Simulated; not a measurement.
# AlGaN2 (superlattice of 4 GaN and 4 AlN bilayers): relaxing cell and atoms and phonons, part 2 of 2

The task, for AlGaN2 (superlattice of 4 GaN and 4 AlN bilayers): 2 runs in a chain (relaxing cell and atoms and phonons).

DFT PBE, scalar-relativistic, plane waves, PAW.

## Step 3: Phonons

It takes the final geometry of step 2.

input.yaml reads:

```yaml
crystal:
  lattice:
    - [3.1738819081, 0.0, 0.0]
    - [-1.5869409541, 2.7486623611, 0.0]
    - [0.0, 0.0, 20.5389819873]
  atoms:
    - { symbol: Al, position: [0.3333333333, 0.6666666667, 0.5100159018] }
    - { symbol: Al, position: [0.6666666667, 0.3333333333, 0.6316045253] }
    - { symbol: Al, position: [0.3333333333, 0.6666666667, 0.7531186757] }
    - { symbol: Al, position: [0.6666666667, 0.3333333333, 0.8745387999] }
    - { symbol: Ga, position: [0.3333333333, 0.6666666667, -1.67125e-05] }
    - { symbol: Ga, position: [0.6666666667, 0.3333333333, 0.1282966719] }
    - { symbol: Ga, position: [0.3333333333, 0.6666666667, 0.256667013] }
    - { symbol: Ga, position: [0.6666666667, 0.3333333333, 0.3851886395] }
    - { symbol: "N", position: [0.3333333333, 0.6666666667, 0.0963627811] }
    - { symbol: "N", position: [0.6666666667, 0.3333333333, 0.2247301158] }
    - { symbol: "N", position: [0.3333333333, 0.6666666667, 0.3530977126] }
    - { symbol: "N", position: [0.6666666667, 0.3333333333, 0.4819180298] }
    - { symbol: "N", position: [0.3333333333, 0.6666666667, 0.6030059063] }
    - { symbol: "N", position: [0.6666666667, 0.3333333333, 0.7245239469] }
    - { symbol: "N", position: [0.3333333333, 0.6666666667, 0.8460413068] }
    - { symbol: "N", position: [0.6666666667, 0.3333333333, 0.9675208859] }
scf:
  occupations: { method: fixed }
output:
  eigenvalues: true
hamiltonian:
  xc: pbe
kpoints:
  mp_grid: { grid: [8, 8, 2] }
phonons:
  method: dfpt
  dielectric: true
  eigenvectors: true
  rigid_motions: translations
```

Launch:

```console
$ dft run input.yaml --threads 4 --pin off --max-ram 12288MiB --backend cpu --events-out ev --progress --plain --runs-dir out
```

Output:

```text
Warning: RAYON_NUM_THREADS=4 ignored (pool sized by the plan → 4); use --threads N
[... 10 set-up lines as earlier in the session ...]
Crystal: 16 atoms, lattice volume = 179.181 Å³
Basis set: ecut = 420 eV, 3501 PW (Γ), exchange–correlation on 48×48×288 points (8 copies of the dense FFT grid, shifted against one another)
Bands: 68, of which v1, the nominal top of the filled ones, is band 52 counted from 1 (51 counted from 0)
[... 1 set-up line as earlier in the session ...]
k-points: 42 of 128 (irreducible under 2 space group operations, time reversal used)
[... 10 set-up lines as earlier in the session ...]
SCF iter   1: F=—  HF=-20368.574096 eV  |F-HF|=—  |Δ(HF+E_count)|=         —  Δρ=1.15e-3  dr2=9.75e-3  ethr=1.77e-3  ⟨swp⟩=4.8  Hψ=9596  notcnv=0  defer=527
preconditioner: auto → Resta (q_TF=auto, 2.492 Å⁻¹)  ε∞=4.3  [insulator: Δε(μ)=2.315 eV  Ē_g=15.509 eV  n_scr=58 (ndim 8)  ℏωp=28.3 eV  f_vac=0.000  ε∞_Penn≈4.3]
SCF iter   2: F=—  HF=-20368.573438 eV  |F-HF|=—  |Δ(HF+E_count)|=   6.58e-4  Δρ=7.34e-4  dr2=1.83e-3  ethr=9.37e-6  ⟨swp⟩=2.5  Hψ=5547  notcnv=0  defer=588
SCF iter   3: F=—  HF=-20368.573483 eV  |F-HF|=—  |Δ(HF+E_count)|=   4.52e-5  Δρ=3.37e-4  dr2=2.67e-4  ethr=1.76e-6  ⟨swp⟩=2.5  Hψ=4177  notcnv=0  defer=588
SCF iter   4: F=—  HF=-20368.573463 eV  |F-HF|=—  |Δ(HF+E_count)|=   2.03e-5  Δρ=1.25e-4  dr2=2.78e-5  ethr=2.56e-7  ⟨swp⟩=2.0  Hψ=4522  notcnv=0  defer=537
SCF iter   5: F=—  HF=-20368.573460 eV  |F-HF|=—  |Δ(HF+E_count)|=   3.28e-6  Δρ=4.39e-5  dr2=3.41e-6  ethr=2.68e-8  ⟨swp⟩=2.0  Hψ=4667  notcnv=0  defer=414
SCF iter   6: F=—  HF=-20368.573457 eV  |F-HF|=—  |Δ(HF+E_count)|=   2.89e-6  Δρ=1.75e-5  dr2=4.30e-7  ethr=3.27e-9  ⟨swp⟩=2.0  Hψ=4848  notcnv=0  defer=375
SCF iter   7: F=—  HF=-20368.573457 eV  |F-HF|=—  |Δ(HF+E_count)|=   2.16e-7  Δρ=6.11e-6  dr2=5.81e-8  ethr=4.14e-10  ⟨swp⟩=2.0  Hψ=4469  notcnv=0  defer=375
SCF iter   8: F=—  HF=-20368.573457 eV  |F-HF|=—  |Δ(HF+E_count)|=   1.77e-8  Δρ=2.05e-6  dr2=7.26e-9  ethr=5.58e-11  ⟨swp⟩=2.0  Hψ=4680  notcnv=0  defer=375
SCF iter   9: F=—  HF=-20368.573457 eV  |F-HF|=—  |Δ(HF+E_count)|=   1.93e-9  Δρ=6.74e-7  dr2=6.63e-10  ethr=6.98e-12  ⟨swp⟩=2.7  Hψ=4658  notcnv=0  defer=375
SCF iter  10: F=—  HF=-20368.573457 eV  |F-HF|=—  |Δ(HF+E_count)|=  4.77e-10  Δρ=2.97e-7  dr2=1.51e-10  ethr=1.00e-12  ⟨swp⟩=15.5  Hψ=19244  notcnv=0
SCF iter  11: F=-20368.573457 eV  HF=-20368.573457 eV  |F-HF|=7.28e-12  |Δ(HF+E_count)|=  3.64e-12  Δρ=8.90e-8  dr2=1.23e-11  ethr=1.00e-12  ⟨swp⟩=5.1  Hψ=11713  notcnv=0
SCF 1 converged in 11 iterations: F = -20368.573457 eV  dr2 = 1.23e-11
NSCF: frozen V_eff on 2 k-points
DFPT response loops at Γ: preconditioner auto → Resta (q_TF=auto, 2.492 Å⁻¹)  ε∞=5.1 (no band partly filled); β = 1.00, the filter's whole step (`scf.mixing.beta` (0.50) is not read by the response loops at its default; to damp them type it under 1.00, their step now; it binds the ground state too); Broyden in place of MSR1
── the response to a field inside a basis, on 8×8×2 k-points: an SCF that follows is theirs, and a resumed run solves both again ──
Bands: 53, of which v1, the nominal top of the filled ones, is band 52 counted from 1 (51 counted from 0)
k-points: 36 of 128 (irreducible under 2 space group operations, time reversal used)
Initial density: handed on by an earlier stage of this run
Initial wavefunctions: pseudopotential atomic-orbital guess (no wavefunctions were taken with the density)
Eigensolver: Dense (36 Hₖ)
SCF iter   1: F=—  HF=-20367.441623 eV  |F-HF|=—  |Δ(HF+E_count)|=         —  Δρ=1.03e-3  dr2=6.20e-4  ethr=1.00e-1
preconditioner: auto → Resta (q_TF=auto, 2.492 Å⁻¹)  ε∞=5.7  [insulator: Δε(μ)=2.648 eV  Ē_g=13.106 eV  n_scr=58 (ndim 8)  ℏωp=28.3 eV  f_vac=0.000  ε∞_Penn≈5.7]
SCF iter   2: F=—  HF=-20367.441835 eV  |F-HF|=—  |Δ(HF+E_count)|=   2.12e-4  Δρ=5.72e-4  dr2=1.90e-4  ethr=5.96e-7
SCF iter   3: F=—  HF=-20367.441991 eV  |F-HF|=—  |Δ(HF+E_count)|=   1.56e-4  Δρ=2.02e-4  dr2=3.65e-5  ethr=1.83e-7
SCF iter   4: F=—  HF=-20367.442006 eV  |F-HF|=—  |Δ(HF+E_count)|=   1.51e-5  Δρ=3.55e-5  dr2=2.22e-6  ethr=3.51e-8
SCF iter   5: F=—  HF=-20367.442007 eV  |F-HF|=—  |Δ(HF+E_count)|=   1.26e-6  Δρ=1.73e-5  dr2=5.51e-7  ethr=2.14e-9
SCF iter   6: F=-20367.442008 eV  HF=-20367.442008 eV  |F-HF|=1.36e-8  |Δ(HF+E_count)|=   5.34e-8  Δρ=3.74e-6  dr2=2.63e-8  ethr=5.30e-10
SCF 1 converged in 6 iterations: F = -20367.442008 eV  dr2 = 2.63e-8
DFPT response loops at Γ: preconditioner auto → Resta (q_TF=auto, 2.492 Å⁻¹)  ε∞=4.8 (no band partly filled); β = 1.00, the filter's whole step (`scf.mixing.beta` (0.50) is not read by the response loops at its default; to damp them type it under 1.00, their step now; it binds the ground state too); Broyden in place of MSR1
WARN: field response: ε∞ stands inside a basis, on 8×8×2 points; the force constants stand on the 8×8×2 k-mesh, whose period is 12.59 times the interband length at k = (0.0000, 0.0000, 0.0000), direct gap 2.281 eV, under 14: take them and everything formed from them as unconverged, and compare with a denser kpoints.mp_grid
SCF converged after 11 iterations
Free energy (F): -20368.573457 eV
Harris-Foulkes:  -20368.573457 eV  (|F-HF|=7.28e-12)
Internal energy: -20368.573457 eV  (E = F + TS)
E sigma→0 (E₀):  -20368.573457 eV
Fermi energy:    8.474491 eV
--- Per-component energies (eV) ---
  E_band       = -20.152524
  E_kinetic    = 1618.593950
  E_local      = -21763.809515  (includes V_loc(G=0)·N_el)
  E_nonlocal   = 2117.870514
  E_hartree    = 10407.325728
  E_xc         = -920.228745
  E_vxc        = -965.422247  (∫ρ·V_xc dr)
  E_paw        = -10861.259424  (= ΣΔE_a)
  E_vpaw       = -1842.037274  (= ΣTr[D̂ρ^β])
  E_aug_tail   = 0.000650  (compensation charges beyond the density's cutoff)
  E_ewald      = -967.066615
  E_smearing   = -0.000000  (= −TS)
  E_closure    = 0.000000  (closes the sum)
  Σ components = -20368.573457   (vs F -20368.573457, Δ=0.00e0)
--- Band table (eV; the first three rows and the last of 42) ---
  k-point 0: bands = ["-7.4054", "-7.1204", "-6.9907", "-6.7530", "-6.6311", "-6.4024", "-5.8819", "-5.2750", "-5.1402", "-5.1402", "-5.0228", "-5.0228", "-4.9671", "-4.9083", "-4.9083", "-4.8828", "-4.8828", "-4.7934", "-4.7934", "-4.7544", "-4.7544", "-4.6726", "-4.6393", "-4.6393", "-4.5327", "-4.5327", "-4.2448", "-3.7048", "1.6459", "2.6293", "2.7951", "4.6012", "4.6629", "6.7825", "6.8079", "6.9302", "6.9302", "7.1563", "7.1563", "7.3610", "7.3610", "7.5943", "7.5943", "7.6606", "7.6606", "7.9369", "7.9369", "8.1862", "8.2083", "8.2083", "8.4745", "8.4745", "10.7555", "11.9127", "12.2582", "12.8663", "13.0306", "13.5003", "13.9663", "14.1329", "16.9678", "17.0933", "17.3287", "17.7188", "18.1170", "18.3875", "18.4970", "18.4970"]
[... 3 lines left out ...]
--- Phonons (Γ-DFPT): 32 representative perturbations + reference, on 42 of 128 k-points (Σ response iterations 123) ---
  k mesh reduced under 2 symmetry operations, with k and −k counted as one. Each operation leaves every solved perturbation unchanged. A smaller set is not considered because the run solves the response to a homogeneous field
  ASR residual: 3.360e-4 → 0.000e0 eV/Å²; symmetrization residual: 3.555e-4 eV/Å²
  ASR residual per site (eV/Å²): 5.75e-5 1.75e-4 8.61e-5 3.36e-4 1.77e-5 9.29e-6 2.92e-5 7.86e-6 7.62e-5 9.18e-5 7.65e-5 6.72e-5 2.42e-4 2.36e-4 3.23e-4 2.79e-4
  Γ frequencies (cm⁻¹): 0.00 0.00 0.00 69.59 69.59 74.24 74.24 118.70 118.70 125.53 125.53 137.94 148.89 152.16 152.16 195.01 195.01 227.29 227.29 253.77 276.11 327.25 407.18 490.98 540.99 547.25 547.25 551.42 551.42 554.29 554.29 557.45 557.45 602.28 602.28 606.41 606.41 611.79 611.79 616.70 616.70 665.09 678.06 690.00 723.64 748.74 794.22 814.61
  ε∞ (high-frequency dielectric tensor):
        5.160958    -0.000000     0.000000
       -0.000000     5.160958    -0.000000
        0.000000    -0.000000     5.324579
  ε⁰ (static dielectric tensor: ions relaxed, cell fixed):
        9.308570    -0.000000     0.000000
       -0.000000     9.308570    -0.000000
        0.000000    -0.000000    10.762310
  ε⁰ − ε∞ (ionic part):
        4.147612    -0.000000     0.000000
       -0.000000     4.147612    -0.000000
        0.000000    -0.000000     5.437731
  softest optical mode at Γ: 69.59 cm⁻¹; the repairs (sum rule, projections) moved no ω² at Γ by more than (18.37 cm⁻¹)²
  Born effective charges Z* (e; rows j = field, columns β = displacement):
    site 0:
         2.52878   -0.00000    0.00000
        -0.00000    2.52878   -0.00000
         0.00000   -0.00000    2.70544
    site 1:
         2.53289   -0.00000    0.00000
        -0.00000    2.53289   -0.00000
         0.00000   -0.00000    3.01191
    site 2:
         2.53426   -0.00000    0.00000
        -0.00000    2.53426   -0.00000
         0.00000   -0.00000    3.02213
    site 3:
         2.50863   -0.00000    0.00000
        -0.00000    2.50863   -0.00000
         0.00000   -0.00000    3.14742
    site 4:
         2.62317   -0.00000    0.00000
        -0.00000    2.62317   -0.00000
         0.00000   -0.00000    2.70005
    site 5:
         2.61350   -0.00000    0.00000
        -0.00000    2.61350   -0.00000
         0.00000   -0.00000    2.45517
    site 6:
         2.61386   -0.00000    0.00000
        -0.00000    2.61386   -0.00000
         0.00000   -0.00000    2.44314
    site 7:
         2.62976   -0.00000    0.00000
        -0.00000    2.62976   -0.00000
         0.00000   -0.00000    2.37294
    site 8:
        -2.60356    0.00000   -0.00000
         0.00000   -2.60356    0.00000
        -0.00000    0.00000   -2.46335
    site 9:
        -2.60866    0.00000   -0.00000
         0.00000   -2.60866    0.00000
        -0.00000    0.00000   -2.44822
    site 10:
        -2.61126    0.00000   -0.00000
         0.00000   -2.61126    0.00000
        -0.00000    0.00000   -2.47994
    site 11:
        -2.48771    0.00000   -0.00000
         0.00000   -2.48771    0.00000
        -0.00000    0.00000   -2.75246
    site 12:
        -2.54722    0.00000   -0.00000
         0.00000   -2.54722    0.00000
        -0.00000    0.00000   -2.99393
    site 13:
        -2.53803    0.00000   -0.00000
         0.00000   -2.53803    0.00000
        -0.00000    0.00000   -3.02503
    site 14:
        -2.53402    0.00000   -0.00000
         0.00000   -2.53402    0.00000
        -0.00000    0.00000   -2.98831
    site 15:
        -2.65439    0.00000   -0.00000
         0.00000   -2.65439    0.00000
        -0.00000    0.00000   -2.70696
  Z* charge neutrality: 7.050e-2 e pre-enforcement
  solved inside a basis spanned on kpoints, on 8×8×2 k-points, its susceptibility summed on 12×12×2: ε∞ is read to err by 5.5e-2, Z* by 3.6e-2 e (field_mesh: kpoints solves on kpoints); Z* is corrected for what the basis lacks
  optical modes at Γ without the LO–TO term, one row a degenerate level:
      ω (cm⁻¹)  modes    IR ((D/Å)²/amu)
         69.59      2             0.0001
         74.24      2             0.0043
        118.70      2             0.0068
        125.53      2             0.0001
        137.94      1             0.1901
        148.89      1             0.0331
        152.16      2             0.0000
        195.01      2             0.0194
        227.29      2             0.0002
        253.77      1             0.0570
        276.11      1             0.0998
        327.25      1             0.0188
        407.18      1             1.5166
        490.98      1             1.2643
        540.99      1           116.4887
        547.25      2            45.4953
        551.42      2            55.7165
        554.29      2             3.6269
        557.45      2             0.4110
        602.28      2             0.5391
        606.41      2             0.0000
        611.79      2            47.9388
        616.70      2            82.6178
        665.09      1             0.0847
        678.06      1             0.0000
        690.00      1             0.1635
        723.64      1             0.0040
        748.74      1             9.7634
        794.22      1             7.9381
        814.61      1             0.0069
  optical modes at Γ + LO–TO along q̂ = [1.0000, 0.0000, 0.0000]:
      ω (cm⁻¹)  modes    IR ((D/Å)²/amu)
         69.59      1             0.0001
         69.59      1             0.0000
         74.24      1             0.0022
         74.26      1             0.0007
        118.70      1             0.0034
        118.72      1             0.0010
        125.53      1             0.0001
        125.53      1             0.0000
        137.94      1             0.1901
        148.89      1             0.0331
        152.16      1             0.0000
        152.16      1             0.0000
        195.01      1             0.0097
        195.04      1             0.0027
        227.29      1             0.0001
        227.29      1             0.0000
        253.77      1             0.0570
        276.11      1             0.0998
        327.25      1             0.0188
        407.18      1             1.5166
        490.98      1             1.2643
        540.99      1           116.4887
        547.25      1            22.7476
        548.98      1             0.0184
        551.42      1            27.8582
        554.14      1             0.0027
        554.29      1             1.8134
        557.41      1             0.0013
        557.45      1             0.2055
        575.41      1             1.9840
        602.28      1             0.2695
        602.34      1             0.0031
        606.41      1             0.0000
        606.41      1             0.0000
        611.79      1            23.9694
        613.63      1             0.0247
        616.70      1            41.3089
        665.09      1             0.0847
        678.06      1             0.0000
        690.00      1             0.1635
        723.64      1             0.0040
        748.74      1             9.7634
        788.57      1           116.1495
        794.22      1             7.9381
        814.61      1             0.0069
  optical modes at Γ + LO–TO along q̂ = [0.0000, 1.0000, 0.0000]:
      ω (cm⁻¹)  modes    IR ((D/Å)²/amu)
         69.59      1             0.0001
         69.59      1             0.0000
         74.24      1             0.0022
         74.26      1             0.0007
        118.70      1             0.0034
        118.72      1             0.0010
        125.53      1             0.0001
        125.53      1             0.0000
        137.94      1             0.1901
        148.89      1             0.0331
        152.16      1             0.0000
        152.16      1             0.0000
        195.01      1             0.0097
        195.04      1             0.0027
        227.29      1             0.0001
        227.29      1             0.0000
        253.77      1             0.0570
        276.11      1             0.0998
        327.25      1             0.0188
        407.18      1             1.5166
        490.98      1             1.2643
        540.99      1           116.4887
        547.25      1            22.7476
        548.98      1             0.0184
        551.42      1            27.8582
        554.14      1             0.0027
        554.29      1             1.8134
        557.41      1             0.0013
        557.45      1             0.2055
        575.41      1             1.9840
        602.28      1             0.2695
        602.34      1             0.0031
        606.41      1             0.0000
        606.41      1             0.0000
        611.79      1            23.9694
        613.63      1             0.0247
        616.70      1            41.3089
        665.09      1             0.0847
        678.06      1             0.0000
        690.00      1             0.1635
        723.64      1             0.0040
        748.74      1             9.7634
        788.57      1           116.1495
        794.22      1             7.9381
        814.61      1             0.0069
  optical modes at Γ + LO–TO along q̂ = [0.0000, 0.0000, 1.0000]:
      ω (cm⁻¹)  modes    IR ((D/Å)²/amu)
         69.59      2             0.0001
         74.24      2             0.0043
        118.70      2             0.0068
        125.53      2             0.0001
        138.68      1             0.0434
        149.02      1             0.0088
        152.16      2             0.0000
        195.01      2             0.0194
        227.29      2             0.0002
        253.88      1             0.0110
        276.28      1             0.0186
        327.27      1             0.0029
        408.48      1             0.1477
        491.45      1             0.0331
        547.25      2            45.4953
        551.42      2            55.7165
        554.29      2             3.6269
        557.45      2             0.4110
        602.28      2             0.5391
        606.41      2             0.0000
        611.79      2            47.9388
        616.70      2            82.6178
        664.80      1             0.3574
        678.06      1             0.0000
        687.69      1             9.3454
        697.00      1            28.3115
        723.65      1             0.0113
        771.76      1            12.7543
        814.59      1             0.0309
        843.79      1            86.5531
```

Run time: 5.5 min. Hardware: 4 threads of Intel Xeon 6975P-C (Granite Rapids), shared host; peak memory 2.6 GiB.

The optical modes at Γ, the three translations left out and without the macroscopic field of LO modes (i: imaginary):

```csv
cm⁻¹,modes,IR intensity ((D/Å)²/amu)
70,2,0.00
74,2,0.00
119,2,0.01
126,2,0.00
138,1,0.19
149,1,0.03
152,2,0.00
195,2,0.02
227,2,0.00
254,1,0.06
276,1,0.10
327,1,0.02
407,1,1.52
491,1,1.26
541,1,116.49
547,2,45.50
551,2,55.72
554,2,3.63
557,2,0.41
602,2,0.54
606,2,0.00
612,2,47.94
617,2,82.62
665,1,0.08
678,1,0.00
690,1,0.16
724,1,0.00
749,1,9.76
794,1,7.94
815,1,0.01
```

Displacements in the lowest optical mode (70 cm⁻¹), eigenvector over the root of the mass, scaled so that the longest move is 1. It is one member of a degenerate level, so its direction within the level is arbitrary.

```csv
atom,x,y,z
Al1,0.53,0.28,0.00
Al2,0.12,0.07,0.00
Al3,-0.32,-0.17,0.00
Al4,-0.66,-0.36,0.00
Ga5,-0.84,-0.46,0.00
Ga6,-0.34,-0.19,0.00
Ga7,0.46,0.25,0.00
Ga8,0.88,0.48,0.00
N9,-0.38,-0.21,0.00
N10,0.39,0.21,0.00
N11,0.84,0.45,0.00
N12,0.56,0.30,0.00
N13,0.17,0.09,0.00
N14,-0.27,-0.14,0.00
N15,-0.62,-0.34,0.00
N16,-0.82,-0.44,0.00
```

Displacements in the highest mode (815 cm⁻¹), eigenvector over the root of the mass, scaled so that the longest move is 1.

```csv
atom,x,y,z
Al1,0.00,0.00,0.41
Al2,0.00,0.00,0.36
Al3,0.00,0.00,-0.24
Al4,0.00,0.00,-0.49
Ga5,0.00,0.00,-0.05
Ga6,0.00,0.00,0.00
Ga7,0.00,0.00,0.00
Ga8,0.00,0.00,0.03
N9,0.00,0.00,0.02
N10,0.00,0.00,-0.01
N11,0.00,0.00,-0.03
N12,0.00,0.00,-0.40
N13,0.00,0.00,-1.00
N14,0.00,0.00,-0.14
N15,0.00,0.00,0.96
N16,0.00,0.00,0.63
```

Born effective charges (e), diagonal parts, one row a distinct site:

```csv
atom,Z*xx,Z*yy,Z*zz,mean
Al1,2.53,2.53,2.71,2.59
Al2,2.53,2.53,3.01,2.69
Al3,2.53,2.53,3.02,2.70
Al4,2.51,2.51,3.15,2.72
Ga5,2.62,2.62,2.70,2.65
Ga6,2.61,2.61,2.46,2.56
Ga7,2.61,2.61,2.44,2.56
Ga8,2.63,2.63,2.37,2.54
N9,-2.60,-2.60,-2.46,-2.56
N10,-2.61,-2.61,-2.45,-2.56
N11,-2.61,-2.61,-2.48,-2.57
N12,-2.49,-2.49,-2.75,-2.58
N13,-2.55,-2.55,-2.99,-2.70
N14,-2.54,-2.54,-3.02,-2.70
N15,-2.53,-2.53,-2.99,-2.69
N16,-2.65,-2.65,-2.71,-2.67
```

Each polar mode adds Δε = (4.92064×10⁷/V)·S/ν² along z (S its oscillator strength in e²/amu, ν in cm⁻¹, V = 179.18 Å³):

```csv
ν (cm⁻¹),S_zz,Δε
137.9,0.0082,0.12
148.9,0.0014,0.02
253.8,0.0025,0.01
276.1,0.0043,0.02
327.2,0.0008,0.00
407.2,0.0657,0.11
491.0,0.0548,0.06
541.0,5.0492,4.74
665.1,0.0037,0.00
690.0,0.0071,0.00
723.6,0.0002,0.00
748.7,0.4232,0.21
794.2,0.3441,0.15
814.6,0.0003,0.00
```

The sum is 5.44; with ε∞,zz = 5.32 that makes 10.76, and the run's static tensor has 10.76.

## Step 4: Results

This closing draws on all 2 parts.

| step | volume (Å³/atom) | pressure (GPa) | energy (eV) | gap on the mesh (eV) | time |
| --- | --- | --- | --- | --- | --- |
| 2 | 11.20 | 0.0 | -20368.573 | 2.28 | 27 s |

| quantity | value |
| --- | --- |
| relaxed cell, step 2 | a = 3.174 Å, b = 3.174 Å, c = 20.539 Å, α = 90.00°, β = 90.00°, γ = 120.00° |
| optical modes at Γ (without the LO field) | 70 to 815 cm⁻¹ |
| ε∞, principal values | 5.16, 5.16, 5.32 |
| ε0 with the ions free | 9.3, 9.3, 10.8 |
| mean Born charges | Al +2.59 to +2.72, Ga +2.54 to +2.65, N -2.70 to -2.56 e |
| LO modes for q along z | 139, 408, 688, 697, 772, 844 cm⁻¹ |

**Reading.** No zone-centre mode is imaginary. That tests stability at Γ alone. By the run's own warning the mesh is too coarse for the force constants and what follows from them.

These are semilocal Kohn-Sham gaps, which aren't the measured quantity. Such gaps usually fall short of the measured ones.
